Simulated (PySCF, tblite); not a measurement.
**C₅H₁₄GeSi: geometry, infrared bands and NMR shifts**

Wanted: the infrared bands and NMR shifts of C₅H₁₄GeSi (`C[SiH2][C@@H]1[GeH2][CH2][C@H]1C`), by calculation.

Computed with tblite 0.8.0 and PySCF 2.14.0, with density-fitted response routines of our own, on a single molecule in the gas phase. Atoms count from 0, in the outputs and in this text.

## 1. Starting geometry

21 atoms, charge 0, multiplicity 1; geometry from: force field or distance geometry start.

Bonds of the start (Å): C0–Si1 1.85, Si1–C2 1.86, C2–Ge3 1.96, Ge3–C4 1.93, C4–C5 1.53, C5–C6 1.51, C5–C2 1.49, C0–H7 1.10, C0–H8 1.11, C0–H9 1.13, Si1–H10 1.49, Si1–H11 1.46, C2–H12 1.12, Ge3–H13 1.53, Ge3–H14 1.53, C4–H15 1.10, C4–H16 1.10, C5–H17 1.10, C6–H18 1.12, C6–H19 1.10, C6–H20 1.11.

## 2. Geometry optimisation with GFN2-xTB

Job settings and geometry (Å):

```
{"job": {"kind": "relax", "xc": "GFN2-xTB", "basis": "xTB"}, "charge": 0, "multiplicity": 1}
C     -2.221100    -1.421600    -0.272700
Si    -1.836300     0.256900     0.406800
C     -0.023400     0.596800     0.609300
Ge     0.498100     2.215400    -0.370300
C      1.922100     0.951100    -0.034500
C      0.919400    -0.183000    -0.239100
C      1.462500    -1.454700     0.359500
H     -1.608700    -2.221000     0.164600
H     -2.167000    -1.459700    -1.379200
H     -3.305200    -1.630500    -0.019400
H     -2.447600     0.330800     1.758400
H     -2.541400     1.246600    -0.406600
H      0.236600     0.668900     1.698600
H      0.502100     3.490200     0.477700
H     -0.035300     2.320700    -1.795900
H      2.711900     0.981800    -0.793700
H      2.338200     0.959100     0.981300
H      0.703600    -0.271300    -1.311600
H      2.320600    -1.251300     1.052300
H      0.679700    -2.034800     0.880400
H      1.882300    -2.073500    -0.456800
```

Command:

```bash
OMP_NUM_THREADS=1 python probes_run.py task.json out
```

One launch serves the whole session: the jobs run in the order shown.

The log of the run:

```text
step      E/eV     max force
  0    -582.31935    3.675
  1    -582.79453    1.762
  2    -583.03227    1.415
  3    -583.19443    0.832
  4    -583.29724    0.678
  5    -583.35308    0.553
  6    -583.39956    0.544
  7    -583.43651    0.414
  8    -583.46006    0.333
  9    -583.47528    0.294
 10    -583.48741    0.312
 11    -583.49868    0.317
 12    -583.50939    0.229
 13    -583.51923    0.198
 14    -583.52760    0.183
 15    -583.53475    0.191
 16    -583.54179    0.194
 17    -583.54961    0.226
 18    -583.55833    0.268
 19    -583.56699    0.285
 20    -583.57452    0.188
 21    -583.58135    0.207
 22    -583.58849    0.210
 23    -583.59633    0.242
 24    -583.60468    0.251
 25    -583.61275    0.196
 26    -583.61950    0.204
 27    -583.62483    0.165
 28    -583.62978    0.176
 29    -583.63486    0.185
 30    -583.63971    0.147
 31    -583.64397    0.141
 32    -583.64801    0.149
 33    -583.65295    0.143
 34    -583.65931    0.184
 35    -583.66592    0.211
 36    -583.67103    0.187
 37    -583.67470    0.135
 38    -583.67781    0.139
 39    -583.68105    0.148
 40    -583.68442    0.183
 41    -583.68683    0.150
 42    -583.68883    0.109
 43    -583.69034    0.112
 44    -583.69249    0.090
 45    -583.69365    0.097
 46    -583.69539    0.077
 47    -583.69657    0.088
 48    -583.69790    0.093
 49    -583.69910    0.080
 50    -583.70009    0.069
 51    -583.70074    0.048
 52    -583.70129    0.049
 53    -583.70193    0.058
 54    -583.70266    0.074
 55    -583.70327    0.055
 56    -583.70369    0.043
 57    -583.70407    0.048
 58    -583.70457    0.079
 59    -583.70511    0.085
 60    -583.70554    0.056
 61    -583.70580    0.035
 62    -583.70603    0.040
 63    -583.70633    0.061
 64    -583.70673    0.074
 65    -583.70713    0.055
 66    -583.70741    0.029
 67    -583.70759    0.032
 68    -583.70776    0.037
 69    -583.70796    0.039
 70    -583.70819    0.049
 71    -583.70841    0.036
 72    -583.70862    0.034
 73    -583.70883    0.042
 74    -583.70908    0.045
 75    -583.70934    0.050
 76    -583.70955    0.036
 77    -583.70973    0.032
 78    -583.70990    0.028
 79    -583.71011    0.036
 80    -583.71032    0.036
 81    -583.71051    0.028
 82    -583.71068    0.029
 83    -583.71083    0.026
 84    -583.71094    0.024
 85    -583.71102    0.017
 86    -583.71108    0.017
 87    -583.71114    0.020
 88    -583.71124    0.024
 89    -583.71136    0.023
 90    -583.71146    0.024
 91    -583.71155    0.025
 92    -583.71164    0.025
 93    -583.71177    0.029
 94    -583.71194    0.031
 95    -583.71209    0.033
 96    -583.71221    0.031
 97    -583.71232    0.029
 98    -583.71248    0.034
 99    -583.71272    0.039
100    -583.71300    0.043
101    -583.71326    0.029
102    -583.71349    0.033
103    -583.71368    0.034
104    -583.71394    0.048
105    -583.71433    0.058
106    -583.71475    0.046
107    -583.71516    0.041
108    -583.71553    0.034
109    -583.71575    0.056
110    -583.71610    0.068
111    -583.71641    0.054
112    -583.71704    0.039
113    -583.71723    0.047
114    -583.71751    0.039
115    -583.71784    0.034
116    -583.71802    0.040
117    -583.71839    0.054
118    -583.71881    0.051
119    -583.71917    0.043
120    -583.71943    0.051
121    -583.71977    0.060
122    -583.72034    0.070
123    -583.72105    0.075
124    -583.72216    0.081
125    -583.72347    0.111
126    -583.72392    0.152
127    -583.72545    0.114
128    -583.72643    0.104
129    -583.72890    0.072
130    -583.73001    0.076
131    -583.73166    0.080
132    -583.73278    0.078
133    -583.73367    0.067
134    -583.73461    0.071
135    -583.73558    0.080
136    -583.73632    0.074
137    -583.73714    0.075
138    -583.73788    0.072
139    -583.73850    0.070
140    -583.73897    0.048
141    -583.73935    0.043
142    -583.73972    0.050
143    -583.74014    0.050
144    -583.74057    0.053
145    -583.74101    0.047
146    -583.74147    0.052
147    -583.74193    0.056
148    -583.74232    0.043
149    -583.74268    0.035
150    -583.74312    0.044
151    -583.74374    0.066
152    -583.74453    0.072
153    -583.74534    0.057
154    -583.74597    0.049
155    -583.74642    0.040
156    -583.74674    0.051
157    -583.74699    0.038
158    -583.74719    0.031
159    -583.74737    0.027
160    -583.74757    0.038
161    -583.74775    0.034
162    -583.74796    0.032
163    -583.74816    0.029
164    -583.74836    0.034
165    -583.74858    0.036
166    -583.74880    0.033
167    -583.74902    0.033
168    -583.74924    0.032
169    -583.74949    0.039
170    -583.74982    0.042
171    -583.75017    0.032
172    -583.75046    0.025
173    -583.75063    0.024
174    -583.75072    0.022
175    -583.75078    0.020
176    -583.75086    0.020
177    -583.75094    0.023
178    -583.75101    0.024
179    -583.75108    0.022
180    -583.75113    0.018
181    -583.75119    0.017
182    -583.75126    0.018
183    -583.75132    0.014
184    -583.75138    0.017
185    -583.75143    0.016
186    -583.75148    0.015
187    -583.75151    0.012
188    -583.75154    0.011
189    -583.75155    0.009
```

Step by step: (not every step is listed)

```tsv
step	energy from step 0 (eV)	largest force (eV/Å)
0	0.0000	3.6747
1	-0.4752	1.7621
2	-0.7129	1.4153
3	-0.8751	0.8317
4	-0.9779	0.6776
5	-1.0337	0.5534
6	-1.0802	0.5440
7	-1.1172	0.4140
8	-1.1407	0.3330
25	-1.2934	0.1960
42	-1.3695	0.1087
59	-1.3858	0.0853
76	-1.3902	0.0358
93	-1.3924	0.0287
110	-1.3967	0.0684
127	-1.4061	0.1137
144	-1.4212	0.0534
161	-1.4284	0.0344
178	-1.4317	0.0242
184	-1.4320	0.0166
185	-1.4321	0.0156
186	-1.4321	0.0146
187	-1.4322	0.0117
188	-1.4322	0.0112
189	-1.4322	0.0086
```

Distances of close pairs at the start and the end, largest changes first:

```tsv
bond	before (Å)	after (Å)	change (Å)
C2–C5	1.489	1.548	+0.060
Ge3–C4	1.934	1.984	+0.050
C0–Si1	1.851	1.900	+0.049
C0–H9	1.133	1.085	-0.047
Si1–C2	1.856	1.894	+0.039
C2–Ge3	1.963	1.995	+0.032
C6–H18	1.121	1.089	-0.032
C2–H12	1.122	1.093	-0.029
```

The end geometry stands in the next job.

## 3. Vibrational analysis with GFN2-xTB

Job settings and geometry (Å):

```
{"job": {"kind": "ir", "xc": "GFN2-xTB", "basis": "xTB"}, "charge": 0, "multiplicity": 1}
C     -2.315556    -1.660102     0.168717
Si    -1.953829     0.202232     0.067816
C     -0.158914     0.585163     0.535998
Ge     0.638743     2.371378     0.145010
C      2.011228     1.041084    -0.386754
C      0.942980    -0.071893    -0.331076
C      1.457504    -1.390455     0.219144
H     -2.082998    -2.062832     1.150332
H     -1.742669    -2.221103    -0.563767
H     -3.366261    -1.852896    -0.023990
H     -2.840848     0.931282     0.986332
H     -2.188561     0.660996    -1.310410
H      0.022069     0.343954     1.586366
H      0.949771     3.365339     1.247199
H      0.012205     3.164797    -0.976320
H      2.532646     1.113709    -1.338660
H      2.755412     0.896160     0.396559
H      0.553796    -0.238294    -1.340123
H      1.850421    -1.252339     1.225832
H      0.658160    -2.127240     0.260541
H      2.255780    -1.781997    -0.409810
```

The log of the run:

```text
mode    cm-1     km/mol
  1      38.2      0.09
  2      66.7      0.04
  3     106.7      0.08
  4     144.0      0.15
  5     166.1      1.44
  6     196.2      0.19
  7     231.8      0.65
  8     284.4      0.30
  9     336.0     13.38
 10     392.9     13.86
 11     431.4     10.82
 12     456.6     45.22
 13     469.6     23.28
 14     555.9    203.97
 15     579.9      2.79
 16     625.3     60.97
 17     643.4     66.12
 18     693.1    124.85
 19     726.0     18.54
 20     752.2     81.82
 21     774.3    194.62
 22     807.7     86.96
 23     821.2     88.86
 24     834.2    248.26
 25     847.2    230.07
 26     907.4     27.18
 27     958.9      2.91
 28     986.0     25.16
 29    1036.9     32.73
 30    1089.2     11.68
 31    1103.4     33.24
 32    1142.1     18.95
 33    1174.0      4.28
 34    1220.0      3.99
 35    1302.6      9.28
 36    1327.5      4.24
 37    1371.1      8.12
 38    1410.7      2.71
 39    1451.6      0.75
 40    1490.1      0.33
 41    1493.6      0.47
 42    1501.5      1.75
 43    1505.3      0.37
 44    1849.6    391.91
 45    1950.7    517.78
 46    2187.4    410.72
 47    2199.0    255.75
 48    2925.0     18.24
 49    2927.3     63.31
 50    2969.0     40.56
 51    2990.7     42.75
 52    3010.9     54.51
 53    3016.7     46.06
 54    3032.2     32.22
 55    3036.2     36.22
 56    3037.4     25.54
 57    3046.0     23.16
```

The strongest bands and the atoms that carry them (share of the mass-weighted mode):

```tsv
cm⁻¹	km/mol	atoms
556	204.0	H14 54 %, H13 34 %
774	194.6	H11 38 %, H10 36 %, Si1 14 %
834	248.3	H14 31 %, H13 26 %
847	230.1	H9 17 %, C2 13 %, Si1 12 %, H7 10 %
1850	391.9	H13 76 %, H14 23 %
1951	517.8	H14 75 %, H13 23 %
2187	410.7	H11 90 %
2199	255.8	H10 90 %
```

## 4. Shielding tensors: PBE0/pcSseg-1

Settings changed since step 3:

```diff
@@ -1,2 +1,2 @@
-{"job": {"kind": "ir", "xc": "GFN2-xTB", "basis": "xTB"}, "charge": 0, "multiplicity": 1}
+{"job": {"kind": "nmr", "xc": "PBE0", "basis": "pcSseg-1"}, "charge": 0, "multiplicity": 1}
 C     -2.315556    -1.660102     0.168717
```

With the program's defaults for keys left out, this is: GIAO PBE0/pcSseg-1 NMR shielding, non-relativistic, gas phase.

The log of the run:

```text
coarse grid: 74336 points
cycle   1  E = -2564.4415423982  dE = -2.032e-01  |g| = 9.826e-01  |ddm| = 4.088e+00
cycle   2  E = -2564.3533084866  dE =  8.823e-02  |g| = 1.111e+00  |ddm| = 1.356e+00
cycle   3  E = -2564.5468296860  dE = -1.935e-01  |g| = 1.467e-01  |ddm| = 9.847e-01
cycle   4  E = -2564.5520814133  dE = -5.252e-03  |g| = 5.812e-02  |ddm| = 2.086e-01
cycle   5  E = -2564.5528472714  dE = -7.659e-04  |g| = 9.004e-03  |ddm| = 6.066e-02
cycle   6  E = -2564.5528685947  dE = -2.132e-05  |g| = 2.141e-03  |ddm| = 1.362e-02
cycle   7  E = -2564.5528696161  dE = -1.021e-06  |g| = 7.950e-04  |ddm| = 2.570e-03
final grid: 156216 points
cycle   8  E = -2564.5528469296  dE =  2.928e-08  |g| = 1.059e-03  |ddm| = 2.989e-03
cycle   9  E = -2564.5528466646  dE =  2.650e-07  |g| = 1.483e-03  |ddm| = 2.446e-03
cycle  10  E = -2564.5528472111  dE = -5.465e-07  |g| = 6.807e-05  |ddm| = 1.426e-03
cycle  11  E = -2564.5528472123  dE = -1.153e-09  |g| = 1.704e-05  |ddm| = 8.609e-05
cycle  12  E = -2564.5528472123  dE = -6.912e-11  |g| = 3.709e-06  |ddm| = 2.165e-05
converged SCF energy = -2564.5528472123

GIAO shielding tensors (ppm)
atom      isotropic    diamagn.    paramagn.     s11        s22        s33       span
  0 C      192.304     253.171     -60.866    185.772    192.784    198.356     12.584
  1 Si     388.450     880.644    -492.194    346.256    388.876    430.217     83.961
  2 C      161.195     254.711     -93.516    131.506    158.048    194.031     62.524
  3 Ge    1481.373    2756.896   -1275.523   1370.976   1517.666   1555.477    184.501
  4 C      158.968     252.682     -93.715    131.607    151.394    193.902     62.294
  5 C      148.885     247.657     -98.772    129.388    154.203    163.063     33.674
  6 C      156.723     247.654     -90.931    141.092    144.062    185.016     43.924
  7 H       31.706      31.223       0.483     27.048     29.948     38.122     11.074
  8 H       31.414      32.436      -1.022     26.730     30.680     36.832     10.102
  9 H       31.626      27.986       3.640     26.697     27.917     40.263     13.566
 10 H       27.535      29.470      -1.935     23.454     26.104     33.047      9.593
 11 H       27.428      30.348      -2.920     23.268     27.225     31.790      8.522
 12 H       30.417      34.141      -3.724     28.473     29.361     33.417      4.944
 13 H       26.990      29.350      -2.360     20.580     21.580     38.810     18.230
 14 H       27.242      29.871      -2.629     21.232     22.702     37.792     16.561
 15 H       29.786      30.986      -1.200     25.372     26.464     37.523     12.151
 16 H       30.161      31.780      -1.619     26.266     29.061     35.156      8.890
 17 H       29.272      34.521      -5.249     27.536     28.356     31.924      4.389
 18 H       30.812      31.793      -0.981     27.787     29.440     35.210      7.423
 19 H       30.504      32.375      -1.871     24.870     30.258     36.385     11.514
 20 H       30.472      30.214       0.258     26.290     27.325     37.801     11.511
```

Wall time 94 s (1 thread of Arm Neoverse N1, shared host); peak memory 1.1 GiB.

Shifts follow as δ = σ(reference) − σ, with reference shieldings (ppm) from runs at the same level and on the same kind of geometry: 1H TMS 31.72, 13C TMS 186.9, 29Si TMS 349.2, 73Ge GeMe4 1331. The references are single molecules in the gas phase. Atoms listed in one row are averaged.

```tsv
atoms	environment	σ (ppm)	δ (ppm)
C5	sp3 CH in a ring	148.9	38.0
C6	methyl carbon	156.7	30.2
C4	sp3 CH2 bonded to Ge	159.0	28.0
C2	sp3 CH bonded to Ge and Si	161.2	25.7
C0	methyl carbon bonded to Si	192.3	-5.4
H13	hydrogen on a germanium bonded to 2 C, in a 4-membered ring	26.99	4.73
H14	hydrogen on a germanium bonded to 2 C, in a 4-membered ring	27.24	4.47
H11	hydrogen on a silicon bonded to 2 C	27.43	4.29
H10	hydrogen on a silicon bonded to 2 C	27.54	4.18
H17	hydrogen on an sp3 CH in a ring	29.27	2.44
H15	hydrogen on an sp3 CH2 bonded to Ge	29.79	1.93
H16	hydrogen on an sp3 CH2 bonded to Ge	30.16	1.56
H12	hydrogen on an sp3 CH bonded to Ge and Si	30.42	1.30
H18, H19, H20	hydrogen on a methyl carbon	30.60	1.12
H7, H8, H9	hydrogen on a methyl carbon bonded to Si	31.58	0.14
Si1	silicon bonded to 2 C, 2 H	388.4	-39.3
Ge3	germanium bonded to 2 C, 2 H, in a 4-membered ring	1481	-150
```

The run also stored atomic charges by several schemes (e):

```tsv
atoms	Mulliken	IAO	Hirshfeld	ESP fit
C0	-0.63	-0.72	-0.21	-0.63
Si1	0.70	0.76	0.33	0.66
C2	-0.70	-0.62	-0.19	-0.61
Ge3	0.41	0.60	0.34	0.36
C4	-0.36	-0.50	-0.16	-0.49
C5	-0.32	-0.08	-0.03	0.57
C6	-0.18	-0.41	-0.12	-0.59
```

Mayer bond orders: C0–Si1 0.95, Si1–C2 0.87, C2–Ge3 0.94, Ge3–C4 0.97, C4–C5 0.95, C5–C6 1.04, C5–C2 0.91.

Ring of atoms C2, Ge3, C4, C5: NICS(0) -0.7, NICS(1) -1.0, NICS(1)zz 7.0 ppm (means of both faces).

## 5. Outcome

| quantity | value |
| --- | --- |
| strongest single infrared mode (GFN2-xTB) | 1951 cm⁻¹, 518 km/mol |
| zero-point energy (GFN2-xTB) | 103.8 kcal/mol |
| 13C shifts against TMS (PBE0/pcSseg-1) | 38.0, 30.2, 28.0, 25.7, -5.4 ppm |
| 1H shifts against TMS (PBE0/pcSseg-1, means over atoms taken as alike) | 4.73, 4.47, 4.29, 4.18, 2.44, 1.93, 1.56, 1.30, 1.12, 0.14 ppm |
| 29Si shifts against TMS (PBE0/pcSseg-1) | -39.3 ppm |
| 73Ge shifts against GeMe4 (PBE0/pcSseg-1) | -150 ppm |

**Reading.** Relaxing lowered the energy by 1.432 eV in 189 steps; the close pair that moved most is C2–C5, from 1.489 to 1.548 Å. All 57 modes are real, so the xTB geometry is a minimum. The strongest single mode, at 1951 cm⁻¹, moves mainly H14. GFN2-xTB is a fitted tight-binding method: band positions and strengths are rough. Its intensities can rank the bands wrongly. At PBE0/pcSseg-1: The widest tensor belongs to Ge3: span 185 ppm, with a paramagnetic part of -1276 ppm. Spin-orbit coupling is left out, which matters for shieldings and couplings at and beside the heavy atoms.
